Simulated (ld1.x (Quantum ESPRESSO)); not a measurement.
# Pseudopotential generation for Yb: PAW, PBE, part 2 of 2

Task: generate the file, and judge it by its errors in other configurations, its logarithmic derivatives, its ghosts and its cutoff.

ld1.x (Quantum ESPRESSO) 7.5; PBE, scalar-relativistic. Earlier steps stand in the parts before.

**3. Transferability test**

Contents of Yb.test.in:

```
 &input
   title='Yb', zed=70., rel=1, dft='PBE', iswitch=2,
   config='[Xe] 4f14 5d0 6s2 6p0'
 /
 &test
   file_pseudo='Yb.UPF', nconf=8,
   configts(1)='4f14 5s2 5p6 5d0 6s2 6p0',
   configts(2)='4f14 5s2 5p6 5d0 6s1 6p0',
   configts(3)='4f14 5s2 5p6 5d0 6s0 6p0',
   configts(4)='4f13 5s2 5p6 5d0 6s0 6p0',
   configts(5)='4f14 5s2 5p6 5d0 6s1.5 6p0',
   configts(6)='4f14 5s2 5p6 5d0 6s0 6p1',
   configts(7)='4f14 5s2 5p5 5d0 6s2 6p0',
   configts(8)='4f13 5s2 5p6 5d1 6s2 6p0'
 /
```

Command:

```
$ ld1.x < Yb.test.in > Yb.test.out
```

Yb.test.out, the pseudopotential blocks:

```text
     ---------------------- Testing the pseudopotential ----------------------

     Yb
     scalar relativistic calculation

     atomic number is 70.00   valence charge is 24.00
     dft =SLA  PW   PBX  PBC   lsd =0 sic =0 latt =0  beta=0.20 tr2=1.0E-14
     mesh =1269 r(mesh) =  99.63413 xmin = -7.00 dx = 0.01250

     n l     nl             e AE (Ry)        e PS (Ry)    De AE-PS (Ry)
     4 3     4F   1(14.00)       -0.22136       -0.22170        0.00034
     1 0     5S   1( 2.00)       -4.03678       -4.03710        0.00032
     2 1     5P   1( 6.00)       -2.01541       -2.01568        0.00027
     3 2     5D   1( 0.00)       -0.04894       -0.04905        0.00011
     2 0     6S   1( 2.00)       -0.28800       -0.28810        0.00010
     3 1     6P   1( 0.00)       -0.08127       -0.08134        0.00007

     eps = 9.0E-15  iter = 13

     Etot =  -28119.618122 Ry,  -14059.809061 Ha, -382586.894904 eV
     Etotps = -1011.418100 Ry,    -505.709050 Ha,  -13761.044281 eV

     Ekin =     892.299244 Ry,     446.149622 Ha,   12140.349692 eV
     Encl =   -1797.784548 Ry,    -898.892274 Ha,  -24460.104865 eV
     Ehrt =     479.626011 Ry,     239.813006 Ha,    6525.644325 eV
     Ecxc =    -585.558807 Ry,    -292.779403 Ha,   -7966.933432 eV
     (Ecc =     -69.790640 Ry,     -34.895320 Ha,    -949.550029 eV)

     ---------------------- End of pseudopotential test ----------------------

     ---------------------- Testing the pseudopotential ----------------------

     Yb
     [...]
     n l     nl             e AE (Ry)        e PS (Ry)    De AE-PS (Ry)
     4 3     4F   1(14.00)       -0.71593       -0.71816        0.00223
     1 0     5S   1( 2.00)       -4.53711       -4.53560       -0.00151
     2 1     5P   1( 6.00)       -2.51482       -2.51498        0.00017
     3 2     5D   1( 0.00)       -0.47471       -0.47677        0.00207
     2 0     6S   1( 1.00)       -0.68165       -0.68145       -0.00021
     3 1     6P   1( 0.00)       -0.40642       -0.40624       -0.00018

     eps = 9.4E-15  iter = 16

     Etot =  -28119.138079 Ry,  -14059.569039 Ha, -382580.363581 eV
     Etotps = -1010.937866 Ry,    -505.468933 Ha,  -13754.510367 eV
     dEtot_ae =       0.480043 Ry
     dEtot_ps =       0.480234 Ry,   Delta E=      -0.000190 Ry

     [...]
     ---------------------- End of pseudopotential test ----------------------

     ---------------------- Testing the pseudopotential ----------------------

     Yb
     [...]
     n l     nl             e AE (Ry)        e PS (Ry)    De AE-PS (Ry)
     4 3     4F   1(14.00)       -1.29606       -1.30132        0.00525  !
     1 0     5S   1( 2.00)       -5.12455       -5.12088       -0.00368
     2 1     5P   1( 6.00)       -3.09810       -3.09829        0.00019
     3 2     5D   1( 0.00)       -0.98342       -0.98999        0.00658  !
     2 0     6S   1( 0.00)       -1.12126       -1.12036       -0.00091
     3 1     6P   1( 0.00)       -0.76823       -0.76711       -0.00112

     eps = 2.7E-15  iter = 18

     Etot =  -28118.238053 Ry,  -14059.119027 Ha, -382568.118113 eV
     Etotps = -1010.037950 Ry,    -505.018975 Ha,  -13742.266395 eV
     dEtot_ae =       1.380069 Ry
     dEtot_ps =       1.380149 Ry,   Delta E=      -0.000080 Ry

     [...]
     ---------------------- End of pseudopotential test ----------------------

     ---------------------- Testing the pseudopotential ----------------------

     Yb
     [...]
     n l     nl             e AE (Ry)        e PS (Ry)    De AE-PS (Ry)
     4 3     4F   1(13.00)       -2.64555       -2.53789       -0.10766  !
     1 0     5S   1( 2.00)       -6.30397       -6.34854        0.04456  !
     2 1     5P   1( 6.00)       -4.19685       -4.18741       -0.00945  !
     3 2     5D   1( 0.00)       -1.84198       -1.74996       -0.09201  !
     2 0     6S   1( 0.00)       -1.78208       -1.82364        0.04155  !
     3 1     6P   1( 0.00)       -1.32428       -1.34942        0.02514  !

     eps = 8.2E-15  iter = 27

     Etot =  -28116.284060 Ry,  -14058.142030 Ha, -382541.532677 eV
     Etotps = -1008.111293 Ry,    -504.055646 Ha,  -13716.052882 eV
     dEtot_ae =       3.334062 Ry
     dEtot_ps =       3.306807 Ry,   Delta E=       0.027255 Ry

     [...]
     ---------------------- End of pseudopotential test ----------------------

     ---------------------- Testing the pseudopotential ----------------------

     Yb
     [...]
     n l     nl             e AE (Ry)        e PS (Ry)    De AE-PS (Ry)
     4 3     4F   1(14.00)       -0.45670       -0.45779        0.00109
     1 0     5S   1( 2.00)       -4.27474       -4.27420       -0.00053
     2 1     5P   1( 6.00)       -2.25320       -2.25339        0.00019
     3 2     5D   1( 0.00)       -0.24924       -0.25003        0.00078
     2 0     6S   1( 1.50)       -0.47802       -0.47799       -0.00002
     3 1     6P   1( 0.00)       -0.23627       -0.23626       -0.00001

     eps = 1.8E-15  iter = 14

     Etot =  -28119.427341 Ry,  -14059.713670 Ha, -382584.299194 eV
     Etotps = -1011.227197 Ry,    -505.613599 Ha,  -13758.446924 eV
     dEtot_ae =       0.190781 Ry
     dEtot_ps =       0.190902 Ry,   Delta E=      -0.000121 Ry

     [...]
     ---------------------- End of pseudopotential test ----------------------

     ---------------------- Testing the pseudopotential ----------------------

     Yb
     [...]
     n l     nl             e AE (Ry)        e PS (Ry)    De AE-PS (Ry)
     4 3     4F   1(14.00)       -0.82539       -0.82802        0.00262
     1 0     5S   1( 2.00)       -4.65066       -4.64922       -0.00145
     2 1     5P   1( 6.00)       -2.62632       -2.62675        0.00044
     3 2     5D   1( 0.00)       -0.55669       -0.55972        0.00303
     2 0     6S   1( 0.00)       -0.74517       -0.74499       -0.00018
     3 1     6P   1( 1.00)       -0.46383       -0.46367       -0.00016

     eps = 5.5E-15  iter = 18

     Etot =  -28118.859649 Ry,  -14059.429825 Ha, -382576.575353 eV
     Etotps = -1010.659354 Ry,    -505.329677 Ha,  -13750.721025 eV
     dEtot_ae =       0.758473 Ry
     dEtot_ps =       0.758745 Ry,   Delta E=      -0.000272 Ry

     [...]
     ---------------------- End of pseudopotential test ----------------------

     ---------------------- Testing the pseudopotential ----------------------

     Yb
     [...]
     n l     nl             e AE (Ry)        e PS (Ry)    De AE-PS (Ry)
     4 3     4F   1(14.00)       -1.10485       -1.09301       -0.01183  !
     1 0     5S   1( 2.00)       -4.92390       -4.92707        0.00317
     2 1     5P   1( 5.00)       -2.86278       -2.86183       -0.00095
     3 2     5D   1( 0.00)       -0.67359       -0.67218       -0.00141
     2 0     6S   1( 2.00)       -0.80129       -0.80174        0.00045
     3 1     6P   1( 0.00)       -0.47919       -0.47944        0.00025

     eps = 8.1E-15  iter = 26

     Etot =  -28117.193437 Ry,  -14058.596719 Ha, -382553.905384 eV
     Etotps = -1008.990387 Ry,    -504.495193 Ha,  -13728.013566 eV
     dEtot_ae =       2.424685 Ry
     dEtot_ps =       2.427713 Ry,   Delta E=      -0.003028 Ry

     [...]
     ---------------------- End of pseudopotential test ----------------------

     ---------------------- Testing the pseudopotential ----------------------

     Yb
     [...]
     n l     nl             e AE (Ry)        e PS (Ry)    De AE-PS (Ry)
     4 3     4F   1(13.00)       -0.70649       -0.66500       -0.04149  !
     1 0     5S   1( 2.00)       -4.36142       -4.40734        0.04592  !
     2 1     5P   1( 6.00)       -2.27997       -2.28994        0.00997  !
     3 2     5D   1( 1.00)       -0.13672       -0.11123       -0.02549  !
     2 0     6S   1( 2.00)       -0.33616       -0.35030        0.01414  !
     3 1     6P   1( 0.00)       -0.09848       -0.10587        0.00739  !

     eps = 5.8E-15  iter = 30

     Etot =  -28119.247771 Ry,  -14059.623885 Ha, -382581.856019 eV
     Etotps = -1011.054413 Ry,    -505.527207 Ha,  -13756.096075 eV
     dEtot_ae =       0.370351 Ry
     dEtot_ps =       0.363686 Ry,   Delta E=       0.006665 Ry

     [...]
     ---------------------- End of pseudopotential test ----------------------
```

Energies count from the reference configuration 4f14 5s2 5p6 5d0 6s2 6p0; the error is all-electron less pseudo.

| valence configuration | charge | ΔE all-electron (eV) | error AE − PS (meV) |
| --- | --- | --- | --- |
| 4f14 5s2 5p6 5d0 6s1 6p0 | +1 | 6.531 | -2.6 |
| 4f14 5s2 5p6 5d0 6s0 6p0 | +2 | 18.777 | -1.1 |
| 4f13 5s2 5p6 5d0 6s0 6p0 | +3 | 45.362 | +371 |
| 4f14 5s2 5p6 5d0 6s1.5 6p0 | +0.5 | 2.596 | -1.6 |
| 4f14 5s2 5p6 5d0 6s0 6p1 | +1 | 10.320 | -3.7 |
| 4f14 5s2 5p5 5d0 6s2 6p0 | +1 | 32.990 | -41 |
| 4f13 5s2 5p6 5d1 6s2 6p0 | 0 | 5.039 | +91 |

**4. Scattering by logarithmic derivatives**

Taken from the files of the generation run. The phase is arctan(r·u′/u) with u = r·R, unwrapped, with energies in Ry. A pole is an energy at which the radial function vanishes at the test radius. The pseudo phase is shifted by a multiple of π to meet the all-electron one at the reference energy. Levels narrower than the energy grid can be missing from the poles. The last column is the largest difference on the grid between −1 and +1 Ry.

| channel | radius (bohr) | reference (Ry) | poles AE | poles PS | window around the reference with phases within 0.05 rad (Ry) | largest difference near zero (rad) |
| --- | --- | --- | --- | --- | --- | --- |
| s | 3.70 | -0.29 | -4.03, 0.64, 4.98 | -4.03, 0.63, 4.22 | below 2.0 | 0.001 |
| p | 3.70 | -0.08 | -2.00, 1.52 | -2.00, 1.52 | below 3.4 | 0.001 |
| d | 3.70 | -0.05 | 0.30, 3.22 | 0.30, 3.22 | the whole range | 0.004 |
| f | 3.70 | -0.22 | -0.21, 2.29 | -0.21, 2.29 | the whole range | 0.000 |

Phases (rad) along the scan:

| E (Ry) | d AE | d PS | f AE | f PS |
| --- | --- | --- | --- | --- |
| -6.00 | 1.460 | 1.460 | 1.464 | 1.464 |
| -5.48 | 1.455 | 1.455 | 1.460 | 1.460 |
| -4.96 | 1.449 | 1.449 | 1.455 | 1.455 |
| -4.44 | 1.442 | 1.442 | 1.449 | 1.449 |
| -3.92 | 1.434 | 1.433 | 1.442 | 1.442 |
| -3.40 | 1.423 | 1.423 | 1.434 | 1.434 |
| -2.88 | 1.410 | 1.410 | 1.424 | 1.424 |
| -2.36 | 1.393 | 1.393 | 1.411 | 1.411 |
| -1.84 | 1.369 | 1.369 | 1.395 | 1.395 |
| -1.32 | 1.330 | 1.329 | 1.372 | 1.372 |
| -0.80 | 1.250 | 1.249 | 1.337 | 1.337 |
| -0.28 | 0.888 | 0.887 | 1.240 | 1.239 |
| 0.24 | -1.511 | -1.512 | -1.962 | -1.962 |
| 0.76 | -1.824 | -1.829 | -2.364 | -2.364 |
| 1.28 | -2.393 | -2.419 | -4.044 | -4.044 |
| 1.80 | -4.194 | -4.205 | -4.566 | -4.566 |
| 2.32 | -4.551 | -4.552 | -4.719 | -4.719 |
| 2.84 | -4.663 | -4.663 | -4.830 | -4.830 |
| 3.36 | -4.729 | -4.729 | -5.028 | -5.028 |
| 3.88 | -4.787 | -4.788 | -6.507 | -6.507 |
| 4.40 | -4.864 | -4.868 | -7.598 | -7.598 |
| 4.92 | -5.037 | -5.063 | -7.752 | -7.752 |

**5. Cutoff and ghost test in a Bessel basis**

This step uses the generator's waves and projectors in a separate script. Basis: spherical Bessel functions vanishing at 20 bohr, q² up to the cutoff; potential fixed at the reference.

All-electron valence levels (Ry): 5s -4.0368, 6s -0.2880, 5p -2.0154, 6p -0.0813, 5d -0.0489, 4f -0.2214. The lowest levels of each channel (Ry) by cutoff; the last column sums, over occupied levels, occupation times the distance from the level at 400 Ry. A positive value at high cutoff is not a bound level.

| cutoff (Ry) | s #1 | s #2 | p #1 | p #2 | d #1 | f #1 | Σ f·Δε (mRy) |
| --- | --- | --- | --- | --- | --- | --- | --- |
| 8 | -3.9266 | -0.2658 | -1.8890 | -0.0675 | -0.0487 | 0.0978 | 5492.1 |
| 15 | -4.0318 | -0.2837 | -2.0112 | -0.0777 | -0.0489 | 0.0978 | 4512.7 |
| 25 | -4.0365 | -0.2877 | -2.0151 | -0.0810 | -0.0490 | 0.0978 | 4471.9 |
| 35 | -4.0367 | -0.2880 | -2.0154 | -0.0812 | -0.0490 | 0.0978 | 4468.8 |
| 50 | -4.0368 | -0.2881 | -2.0154 | -0.0813 | -0.0490 | 0.0977 | 4468.0 |
| 70 | -4.0368 | -0.2881 | -2.0154 | -0.0813 | -0.0490 | -0.1888 | 456.9 |
| 100 | -4.0368 | -0.2881 | -2.0154 | -0.0813 | -0.0490 | -0.2198 | 22.7 |
| 120 | -4.0368 | -0.2881 | -2.0154 | -0.0813 | -0.0490 | -0.2207 | 10.4 |
| 140 | -4.0368 | -0.2881 | -2.0154 | -0.0813 | -0.0490 | -0.2212 | 3.2 |
| 180 | -4.0368 | -0.2881 | -2.0154 | -0.0813 | -0.0490 | -0.2213 | 1.8 |
| 200 | -4.0368 | -0.2881 | -2.0154 | -0.0813 | -0.0490 | -0.2213 | 0.7 |
| 260 | -4.0368 | -0.2881 | -2.0154 | -0.0813 | -0.0490 | -0.2214 | 0.3 |
| 400 | -4.0368 | -0.2881 | -2.0154 | -0.0813 | -0.0490 | -0.2214 | 0.0 |

The sum stays within 10 mRy from 140 Ry and within 1 mRy from 200 Ry. The sum leaves out empty levels, which can need more. Ghost test: no level below the all-electron spectrum of its channel (s, p, d, f tested).

**6. Summary of results**

This closing draws on all 2 parts.

```
                                                quantity                                   value
               cutoffs for 10 and 1 mRy, occupied levels                       140 Ry and 200 Ry
                                            bound ghosts                              none found
                            largest test error (AE − PS)  +371 meV, for 4f13 5s2 5p6 5d0 6s0 6p0
largest phase difference near zero energy, channels read                               0.004 rad
         lowest eigenvalue of the overlap (Bessel basis)                               0.100 (p)
```

By total energies transferability is poor: the largest error is 371 meV on 45.4 eV, for 4f13 5s2 5p6 5d0 6s0 6p0. That test lies far up in energy; among those under 40 eV, nearer to bonding, the largest error is 91 meV. The potential is very hard: the looser tolerance needs 140 Ry. The slowest occupied level is 4f: taken alone it needs 120 Ry to come within 1 mRy, against 21 Ry for 6s. No bound ghost shows below the valence levels. Near zero energy the phases of the channels with partial waves agree within 0.004 rad.

The run behind this took 3 s of wall time on one thread of Arm Neoverse V2. The machine was shared with other jobs, which can slow a run.
